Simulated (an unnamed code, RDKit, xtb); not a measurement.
# Isomers of C2H7AlBCl, a sample narrowed down, part 2 of 2

A sample of isomers of C2H7AlBCl is drawn. Aim: find which of them has the lowest free energy at 298.15 K, then its properties. The sample is small against all isomers, and the most stable one of this formula need not be in it.

xtb, the unnamed code and PySCF; isolated molecules.

## Step 10: c589a at MP2/def2-TZVPP

input.yaml reads:

```yaml
crystal:
  periodic: [false, false, false]
  atoms:
    - symbol: C
      position_ang: [0.213732, -2.169467, 0.656608]
    - symbol: C
      position_ang: [0.970943, 1.212451, 0.784920]
    - symbol: Al
      position_ang: [0.338344, -0.433927, 1.598099]
    - symbol: B
      position_ang: [-1.059809, -2.020628, -0.159556]
    - symbol: Cl
      position_ang: [-0.198565, -0.423615, 3.647867]
    - symbol: H
      position_ang: [-2.127060, -2.375657, 0.285871]
    - symbol: H
      position_ang: [-1.046935, -1.449730, -1.227481]
    - symbol: H
      position_ang: [1.158090, -2.153173, 0.083485]
    - symbol: H
      position_ang: [0.213638, -2.921692, 1.459997]
    - symbol: H
      position_ang: [0.127616, 1.916623, 0.669120]
    - symbol: H
      position_ang: [1.405312, 1.047863, -0.214165]
    - symbol: H
      position_ang: [1.720895, 1.717786, 1.415506]
basis:
  gaussian:
    orbitals: def2-TZVPP
total_charge: 0
correlation:
  method: mp2
  frozen_orbitals: {Cl: 5, Al: 5, H: 0, B: 1, C: 1}
```

Run with:

```bash
$ dft run input.yaml --threads 2 --pin off --max-ram 5220MiB --events-out events.jsonl --progress --plain --runs-dir runs
```

The log of the run:

```text
Warning: RAYON_NUM_THREADS=2 ignored (pool sized by the plan → 2); use --threads N
Functional definition: HF
  name "HF"
  exchange = exact_x
  correlation = 0
1591 factors; integrals over basis functions are off by at most 9.9e-4 eV
mean field evaluation 1: about -21930.0954 eV, gradient 3.7e1 eV
mean field evaluation 2: about -21930.2363 eV, gradient 3.7e1 eV
mean field evaluation 4: about -21933.8242 eV, gradient 3.1e0 eV
mean field evaluation 8: about -21933.8741 eV, gradient 2.2e-1 eV
mean field -21933.87428367 eV, -806.0550126109 hartree, gradient 2.4e-6 eV, S^2 0.000000; 0 other end points of the search recorded, 0 dependent functions left out
13 core orbitals not correlated: weight in the atoms' cores, before any rotation towards them, 1.000 or more for the frozen orbitals, at most 0.000 for the correlated occupied ones
reference -21933.87428367 eV, -806.0550126109 hartree; 14, 14 occupied and 248, 248 virtual orbitals, 1591 factors
second order -19.62075188 eV of doubles, -0.00000000 eV of singles
Total energy: -21953.49503555 eV, -806.7760619431 hartree
```

Wall time 7.5 s (2 threads of Intel Xeon 6975P-C (Granite Rapids), shared host); peak memory 0.7 GiB.

## Step 11: c979b at CCSD(T)/def2-SVP

input.yaml reads:

```yaml
crystal:
  periodic: [false, false, false]
  atoms:
    - {symbol: C, position_ang: [1.549611, 1.415729, -0.480791]}
    - {symbol: C, position_ang: [1.814311, -1.356189, -2.546946]}
    - {symbol: Al, position_ang: [2.659619, -0.036173, -1.386545]}
    - {symbol: B, position_ang: [0.312574, 1.593091, -1.296235]}
    - {symbol: Cl, position_ang: [1.596865, 0.020141, 0.803107]}
    - {symbol: H, position_ang: [0.302651, 2.544848, -2.042843]}
    - {symbol: H, position_ang: [-0.581529, 0.787598, -1.322003]}
    - {symbol: H, position_ang: [2.195367, 2.210409, -0.097144]}
    - {symbol: H, position_ang: [4.213352, 0.179805, -1.205086]}
    - {symbol: H, position_ang: [2.345210, -2.322424, -2.514983]}
    - {symbol: H, position_ang: [0.762569, -1.533510, -2.271509]}
    - {symbol: H, position_ang: [1.827656, -1.017349, -3.598240]}
basis:
  gaussian:
    orbitals: def2-SVP
correlation:
  method: ccsd_t
  frozen_orbitals: {Cl: 5, Al: 5, H: 0, B: 1, C: 1}
```

Run with:

```bash
$ dft run input.yaml --threads 2 --pin off --max-ram 5220MiB --events-out events.jsonl --progress --plain --runs-dir runs
```

The log of the run (excerpt; [...] marks lines left out):

```text
Warning: RAYON_NUM_THREADS=2 ignored (pool sized by the plan → 2); use --threads N
[... 2 set-up lines as earlier in the session ...]
[...]
1118 factors; integrals over basis functions are off by at most 1.3e-3 eV
[...]
mean field -21921.62428284 eV, -805.6048333839 hartree, gradient 2.2e-6 eV, S^2 0.000000; 0 other end points of the search recorded, 0 dependent functions left out
13 core orbitals not correlated: weight in the atoms' cores, before any rotation towards them, 1.000 or more for the frozen orbitals, at most 0.000 for the correlated occupied ones
reference -21921.62428284 eV, -805.6048333839 hartree; 14, 14 occupied and 86, 86 virtual orbitals, 1118 factors
second order -15.52874950 eV of doubles, -0.00000000 eV of singles
cycle   1  -16.71571614 eV  change    -1.2e0 eV  update   9.5e-2
[...]
cycle   9  -17.28234523 eV  change    2.5e-6 eV  update   3.2e-5
perturbative correction -0.51959391 eV, -0.0190947240 hartree
Total energy: -21939.42622199 eV, -806.2590425808 hartree
```

Wall time 6.9 s (2 threads of Intel Xeon 6975P-C (Granite Rapids), shared host); peak memory 0.53 GiB.

## Step 12: Putting it together

Energies in kcal/mol from c589a; G adds the thermal terms to the CCSD(T)/def2-SVP + MP2/def2-TZVPP - MP2/def2-SVP energy. The columns left of the relaxed level are at the tight-binding geometries.

```csv
label,SMILES,spin,GFN2-xTB,HF/STO-3G,r2SCAN-D4/def2-SVP,B3LYP-D3(BJ)/def2-SVP,HF/def2-SVP,MP2/def2-SVP,CCSD(T)/def2-SVP + MP2/def2-TZVPP - MP2/def2-SVP,G,share at equilibrium,T1
c589a,B[CH2][Al]([CH3])[Cl],singlet,0.0,0.0,0.0,0.0,0.0,0.0,0.0,0.0,100.0 %,0.011
c979b,[BH2][CH]1[Cl][AlH]1[CH3] ‡,singlet,35.4,70.1,56.7,52.3,59.3,56.5,52.3,51.6,< 0.1 %,0.013
c979a,[BH2][CH]1[Cl][AlH]1[CH3] ‡,singlet,35.5,69.3,56.6,52.5,59.3,56.7,52.5,51.7,< 0.1 %,0.013
```

‡ marks the bonded skeleton alone, with all bonds drawn single: no Lewis structure was assigned that passes a check against the bond lengths.

Lowest found: c589a, `B[CH2][Al]([CH3])[Cl]`, a singlet. Bond lengths: C1–Al3 1.978 Å, C2–Al3 1.942 Å, C1–B4 1.520 Å, Al3–Cl5 2.119 Å, B4–H6 1.210 Å, B4–H7 1.211 Å, C1–H8 1.105 Å, C1–H9 1.101 Å, C2–H10 1.105 Å, C2–H11 1.102 Å, C2–H12 1.102 Å. Some angles: C1–Al3–C2 124.4°, C1–Al3–Cl5 116.7°, C2–Al3–Cl5 118.9°, Al3–C1–B4 102.9°, Al3–C1–H8 100.4°, Al3–C1–H9 104.6°, B4–C1–H8 115.9°, B4–C1–H9 117.3°, Al3–C2–H10 109.6°, Al3–C2–H11 112.4°.

```xyz
12

C     0.2137   -2.1695    0.6566
C     0.9709    1.2125    0.7849
Al    0.3383   -0.4339    1.5981
B    -1.0598   -2.0206   -0.1596
Cl   -0.1986   -0.4236    3.6479
H    -2.1271   -2.3757    0.2859
H    -1.0469   -1.4497   -1.2275
H     1.1581   -2.1532    0.0835
H     0.2136   -2.9217    1.4600
H     0.1276    1.9166    0.6691
H     1.4053    1.0479   -0.2142
H     1.7209    1.7178    1.4155
```

## Step 13: What came out

This closing draws on all 2 parts.

| quantity | value |
| --- | --- |
| lowest structure found | B[CH2][Al]([CH3])[Cl], singlet |
| next finalist | [BH2][CH]1[Cl][AlH]1[CH3] ‡, singlet, 51.6 kcal/mol higher in G |
| share at equilibrium, among the finalists | 100.0 % |
| funnel | 15 starts, 9 minima at GFN2-xTB, 6 screening runs, 3 relaxed, 3 ranked |

The lowest structure found is `B[CH2][Al]([CH3])[Cl]`. The margin of 51.6 kcal/mol over the next finalist is beyond the usual error of the last level; it says nothing of structures that weren't ranked. GFN2-xTB, HF/STO-3G, r2SCAN-D4/def2-SVP, B3LYP-D3(BJ)/def2-SVP, HF/def2-SVP and MP2/def2-SVP already put its bonding pattern lowest among the structures in one piece. One minimum inside the window was never screened. The search is not exhaustive (a finite list of starts, one conformer a finalist), so a lower isomer can't be ruled out. Only 4 drawn patterns were tried, so whole families of isomers are missing, and the result ranks this sample alone.

‡ marks the bonded skeleton alone, with all bonds drawn single: no Lewis structure was assigned that passes a check against the bond lengths.
